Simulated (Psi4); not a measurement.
# CH3NSn (SMILES N#[C][SnH3]): TPSS/def2-QZVPP (density fitting, core potential, sweep point 6)

What is the energy change on altering one bond length of CH3NSn at TPSS/def2-QZVPP (density fitting, core potential, sweep point 6)? 

Program for the calculation: Psi4 1.11.

### Step 1. The system as given

CH3NSn has 6 atoms, charge 0, and is taken as a singlet. SMILES: `N#[C][SnH3]`. The shape is that of a PBE0-D4/def2-TZVP optimisation.

Bond lengths: N1–C2 1.152 Å, C2–Sn3 2.112 Å, Sn3–H4 1.695 Å, Sn3–H5 1.695 Å, Sn3–H6 1.695 Å. Angles: N1–C2–Sn3 179.8°, C2–Sn3–H4 106.1°, C2–Sn3–H5 106.0°, C2–Sn3–H6 106.1°, H4–Sn3–H5 112.7°, H4–Sn3–H6 112.6°, H5–Sn3–H6 112.6°.

### Step 2. A single-point energy at TPSS/def2-QZVPP (density fitting, core potential, sweep point 6)

Contents of calc.in:

```
memory 1600 MB

molecule mol {
  0 1
  N      2.057000    -0.924700     1.310700
  C      1.149600    -0.518100     0.728500
  Sn    -0.513900     0.221600    -0.342800
  H     -0.145000     1.830100    -0.731400
  H     -0.663700    -0.763700    -1.714300
  H     -1.841900     0.090700     0.703000
  symmetry c1
}

set basis def2-QZVPP
set reference rks
set puream true
set scf_type df
set dft_radial_points 99
set dft_spherical_points 590

energy("tpss")
print_variables()
```

Started as:

```console
$ psi4 -i calc.in -o calc.out -n 1
```

calc.out:

```text
[...]
    !!!  WARNING: ECP capability is in beta. Please check occupations closely.  !!!
[...]
  Running in c1 symmetry.
[...]
  Nuclear repulsion =  104.330604119022212
[...]
  Multiplicity = 1
[...]
  Nalpha       = 19
  Nbeta        = 19
[...]
    Number of basis functions: 286
[...]
   @DF-RKS iter   1:  -308.49311916796228   -1.13473e+00   3.26735e-03 DIIS/ADIIS
[...]
   @DF-RKS iter   9:  -308.89538885024433   -2.66927e-07   3.66476e-07 DIIS
[...]
    Orbital Energies [Eh]
    ---------------------
    Doubly Occupied:
       1A    -14.100347     2A    -10.008005     3A     -4.960175
       4A     -3.333743     5A     -3.330686     6A     -3.330685
       7A     -0.980184     8A     -0.977039     9A     -0.977039
      10A     -0.973539    11A     -0.973538    12A     -0.838218
      13A     -0.536350    14A     -0.402829    15A     -0.340011
      16A     -0.339996    17A     -0.309720    18A     -0.305965
      19A     -0.305956
[...]
  @DF-RKS Final Energy:  -308.89538885024433
   => Energetics <=
    Nuclear Repulsion Energy =            104.3306041190222118
    One-Electron Energy =                -710.4064041568948369
    Two-Electron Energy =                 328.5314855448298204
    DFT Exchange-Correlation Energy =     -31.3510743572015826
    Empirical Dispersion Energy =           0.0000000000000000
    VV10 Nonlocal Energy =                  0.0000000000000000
    Total Energy =                       -308.8953888502443306
[...]
 Multipole Moments:
 ------------------------------------------------------------------------------------
     Multipole            Electronic (a.u.)      Nuclear  (a.u.)        Total (a.u.)
 ------------------------------------------------------------------------------------
 L = 1.  Multiply by 2.5417464519 to convert [e a0] to [Debye]
 Dipole X            :        -25.6228800           24.3291123           -1.2937676
 Dipole Y            :         11.4166613          -10.8395568            0.5771045
 Dipole Z            :        -16.4858336           15.6537593           -0.8320743
 Magnitude           :                                                    1.6429339
[...]
```

It took 92 s on 1 thread of AMD EPYC 7B13 (Zen 3), shared host; peak memory 1.3 GiB.

### Step 3. The distorted shape

Contents of calc.dat:

```
memory 1.6 GB

molecule mol {
  0 1
  N      3.119370    -0.819983     0.474084
  C      2.211970    -0.413383    -0.108116
  Sn     0.548470     0.326317    -1.179416
  H      0.917370     1.934817    -1.568016
  H      0.398670    -0.658983    -2.550916
  H     -1.841900     0.090700     0.703000
  symmetry c1
}

set globals {
  basis                def2-QZVPP
  puream               true
  scf_type             df
  dft_radial_points    99
  dft_spherical_points 590
}

energy_value, wavefunction = energy("tpss", return_wfn=True)
```

Started as:

```console
$ psi4 -i calc.dat -o calc.out -n 1
```

calc.out:

```text
[...]
    !!!  WARNING: ECP capability is in beta. Please check occupations closely.  !!!
[...]
  Running in c1 symmetry.
[...]
  Nuclear repulsion =  100.713717068760801
[...]
  Multiplicity = 1
[...]
  Nalpha       = 19
  Nbeta        = 19
[...]
    Number of basis functions: 286
[...]
   @DF-RKS iter   1:  -307.97310628040310   -6.98197e-01   3.72740e-03 DIIS/ADIIS
[...]
   @DF-RKS iter  11:  -308.78375085602312   -6.43495e-07   9.24775e-07 DIIS
[...]
    Orbital Energies [Eh]
    ---------------------
    Doubly Occupied:
       1A    -14.113925     2A    -10.021460     3A     -4.983757
       4A     -3.357760     5A     -3.355098     6A     -3.352618
       7A     -1.001613     8A     -0.999066     9A     -0.999041
      10A     -0.995897    11A     -0.995745    12A     -0.850978
      13A     -0.540719    14A     -0.410492    15A     -0.354895
      16A     -0.328869    17A     -0.321406    18A     -0.318576
      19A     -0.250015
[...]
  @DF-RKS Final Energy:  -308.78375085602312
   => Energetics <=
    Nuclear Repulsion Energy =            100.7137170687608005
    One-Electron Energy =                -702.5879103817676423
    Two-Electron Energy =                 324.3041629910801475
    DFT Exchange-Correlation Energy =     -31.2137205340964741
    Empirical Dispersion Energy =           0.0000000000000000
    VV10 Nonlocal Energy =                  0.0000000000000000
    Total Energy =                       -308.7837508560231186
[...]
 Multipole Moments:
 ------------------------------------------------------------------------------------
     Multipole            Electronic (a.u.)      Nuclear  (a.u.)        Total (a.u.)
 ------------------------------------------------------------------------------------
 L = 1.  Multiply by 2.5417464519 to convert [e a0] to [Debye]
 Dipole X            :        -23.5134058           22.8377797           -0.6756261
 Dipole Y            :         11.5746813          -10.9865563            0.5881250
 Dipole Z            :        -18.0160162           16.8281833           -1.1878329
 Magnitude           :                                                    1.4877192
[...]
```

Wall time 1.7 min (1 thread of AMD EPYC 7B13 (Zen 3), shared host); peak memory 1.2 GiB.

### Step 4. What came out

At TPSS/def2-QZVPP (density fitting, core potential, sweep point 6):

| quantity | value |
| --- | --- |
| first shape: total energy | -308.89539 Eh |
| first shape: dipole moment | 4.18 D |
| first shape: HOMO energy | -8.33 eV |
| first shape: LUMO energy | -1.14 eV |
| first shape: HOMO–LUMO gap | 7.19 eV |
| distorted shape: total energy | -308.78375 Eh |
| distorted shape: dipole moment | 3.78 D |
| distorted shape: HOMO energy | -6.80 eV |
| distorted shape: LUMO energy | -4.76 eV |
| distorted shape: HOMO–LUMO gap | 2.04 eV |
| energy change with the Sn3–H6 bond stretched from 1.695 to 3.052 Å | 3.038 eV |

**Reading.** One bond (distorted shape) is far stretched, which a spin-restricted single reference describes badly; a broken-symmetry solution may lie lower. With the Sn3–H6 bond stretched from 1.695 to 3.052 Å the energy rises by 3.04 eV (293 kJ/mol). The first shape isn't relaxed at this level, so the change isn't measured from a minimum. A restricted reference can't describe the breaking bond well at this length.
